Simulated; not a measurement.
**CH6GeSi (SMILES [CH2]1[SiH2][GeH2]1) at CAM-B3LYP/cc-pVDZ**

Aim: the electronic atomisation energy of CH6GeSi at CAM-B3LYP/cc-pVDZ, from 5 runs. 

Program for the calculation: unnamed code.

65 further runs of the same task are left out: 65 set aside as unsound or not needed. Runs told in other sessions of the task aren't counted.

**1. The structure to begin with**

CH6GeSi has 9 atoms, charge 0, and is taken as a singlet. As SMILES, `[CH2]1[SiH2][GeH2]1`. The shape is that of a PBE0-D4/def2-TZVP optimisation.

Bond lengths: C1–Si2 1.880 Å, C1–Ge3 2.007 Å, Si2–Ge3 2.297 Å, C1–H4 1.087 Å, C1–H5 1.087 Å, Si2–H6 1.482 Å, Si2–H7 1.482 Å, Ge3–H8 1.529 Å, Ge3–H9 1.529 Å. Some angles: C1–Si2–Ge3 56.4°, Si2–C1–Ge3 72.4°, C1–Ge3–Si2 51.3°, C1–Si2–H6 117.1°, C1–Si2–H7 117.1°, Ge3–Si2–H6 121.0°, Ge3–Si2–H7 120.9°, Si2–C1–H4 117.9°, Si2–C1–H5 117.9°, Ge3–C1–H4 115.8°.

**2. A single-point energy at CAM-B3LYP/cc-pVDZ**

File job.yaml:

```yaml
crystal:
  periodic: [false, false, false]
  atoms:
    - {symbol: C, position_ang: [-0.726700, 0.082100, -0.693700]}
    - {symbol: Si, position_ang: [0.887500, 0.879500, -0.151400]}
    - {symbol: Ge, position_ang: [-0.040700, -0.948100, 0.885700]}
    - {symbol: H, position_ang: [-1.647500, 0.636600, -0.532900]}
    - {symbol: H, position_ang: [-0.737600, -0.453300, -1.639500]}
    - {symbol: H, position_ang: [0.802100, 2.227300, 0.458900]}
    - {symbol: H, position_ang: [2.050400, 0.731400, -1.058000]}
    - {symbol: H, position_ang: [0.399400, -2.377500, 0.568600]}
    - {symbol: H, position_ang: [-0.898400, -0.824300, 2.145300]}
basis:
  gaussian:
    orbitals: cc-pVDZ
output:
  orbitals: {seedname: orbitals}
accuracy: high
hamiltonian:
  xc: {name: CAM-B3LYP}
```

The run is started by

```sh
dft run job.yaml --threads 1 --pin off --max-ram 3480MiB --events-out events.jsonl --progress --plain --runs-dir runs
```

Output:

```text
Warning: RAYON_NUM_THREADS=1 ignored (pool sized by the plan → 1); use --threads N
Functional definition: CAM-B3LYP
  name "CAM-B3LYP"
  parameter alpha = 0.19
  parameter beta = 0.46
  parameter omega = 0.33/bohr
  parameter ac = 0.81
  exchange = (1 - alpha - beta)*b88_x + beta*b88_x_sr(omega) + alpha*exact_x + beta*exact_x_lr(omega)
  correlation = (1 - ac)*vwn5_c + ac*lyp_c
2079 factors; integrals over basis functions are off by at most 4.8e-9 eV
436 factors; integrals over basis functions are off by at most 2.2e-9 eV
mean field evaluation 1: about -65526.8927 eV, gradient 4.0e1 eV
mean field evaluation 2: about -65525.5047 eV, gradient 4.4e1 eV
mean field evaluation 4: about -65530.7725 eV, gradient 5.1e-1 eV
mean field evaluation 8: about -65530.8733 eV, gradient 4.4e-2 eV
mean field evaluation 16: about -65530.8733 eV, gradient 6.2e-6 eV
mean field -65530.87331172 eV, -2408.2151757845 hartree, gradient 7.2e-9 eV, S^2 0.000000; 0 other end points of the search recorded, 0 dependent functions left out
reference -65530.87333202 eV, -2408.2151765303 hartree; 29, 29 occupied and 60, 60 virtual orbitals, 2079 factors
Total energy: -65530.87333202 eV, -2408.2151765303 hartree
```

It took 9.6 s on 1 thread of Arm Neoverse V2, shared host; peak memory 0.39 GiB.

**3. The C atom at the same level**

File in.yaml:

```yaml
basis:
  gaussian: {orbitals: cc-pVDZ}
crystal:
  periodic: [false, false, false]
  atoms:
    - {symbol: C, position_ang: [0.000000, 0.000000, 0.000000]}
magnetization: {spin_polarized: true, initial_magnetization: 2}
hamiltonian: {xc: {name: CAM-B3LYP}}
accuracy: high
```

Run the same way, it converges to -37.82936 Eh (log not shown).

**4. The Ge atom**

File run.yaml:

```yaml
crystal:
  periodic: [false, false, false]
  atoms:
    - {symbol: Ge, position_ang: [0.000000, 0.000000, 0.000000]}
basis:
  gaussian: {orbitals: cc-pVDZ}
magnetization: {spin_polarized: true, initial_magnetization: 2}
hamiltonian: {xc: {name: CAM-B3LYP}}
accuracy: high
```

Run the same way, it converges to -2077.01002 Eh (log not shown).

**5. The H atom, same level**

File run.yaml:

```yaml
basis:
  gaussian: {orbitals: cc-pVDZ}
crystal:
  periodic: [false, false, false]
  atoms:
    - symbol: H
      position_ang: [0.000000, 0.000000, 0.000000]
magnetization: {spin_polarized: true, initial_magnetization: 1}
hamiltonian: {xc: {name: CAM-B3LYP}}
accuracy: high
```

Run the same way, it converges to -0.49789 Eh (log not shown).

**6. The Si atom at the same level**

File in.yaml:

```yaml
crystal:
  periodic: [false, false, false]
  atoms:
    - {symbol: Si, position_ang: [0.000000, 0.000000, 0.000000]}
basis:
  gaussian:
    orbitals: cc-pVDZ
magnetization:
  spin_polarized: true
  initial_magnetization: 2
hamiltonian:
  xc: {name: CAM-B3LYP}
accuracy: high
```

Run the same way, it converges to -289.37332 Eh (log not shown).

**7. Results**

Level: CAM-B3LYP/cc-pVDZ.

| quantity | value |
| --- | --- |
| molecule: total energy | -2408.21518 Eh |
| molecule: HOMO energy | -7.72 eV |
| molecule: LUMO energy | 0.94 eV |
| molecule: HOMO–LUMO gap | 8.66 eV |
| C atom: total energy | -37.82936 Eh |
| C atom: ⟨S²⟩ | 2.002 |
| Ge atom: total energy | -2077.01002 Eh |
| Ge atom: ⟨S²⟩ | 2.003 |
| H atom: total energy | -0.49789 Eh |
| H atom: ⟨S²⟩ | 0.750 |
| Si atom: total energy | -289.37332 Eh |
| Si atom: ⟨S²⟩ | 2.004 |
| electronic atomisation energy | 27.623 eV |

Taking the molecule apart into free atoms costs 27.62 eV (637 kcal/mol), before zero-point energy and without spin-orbit coupling.
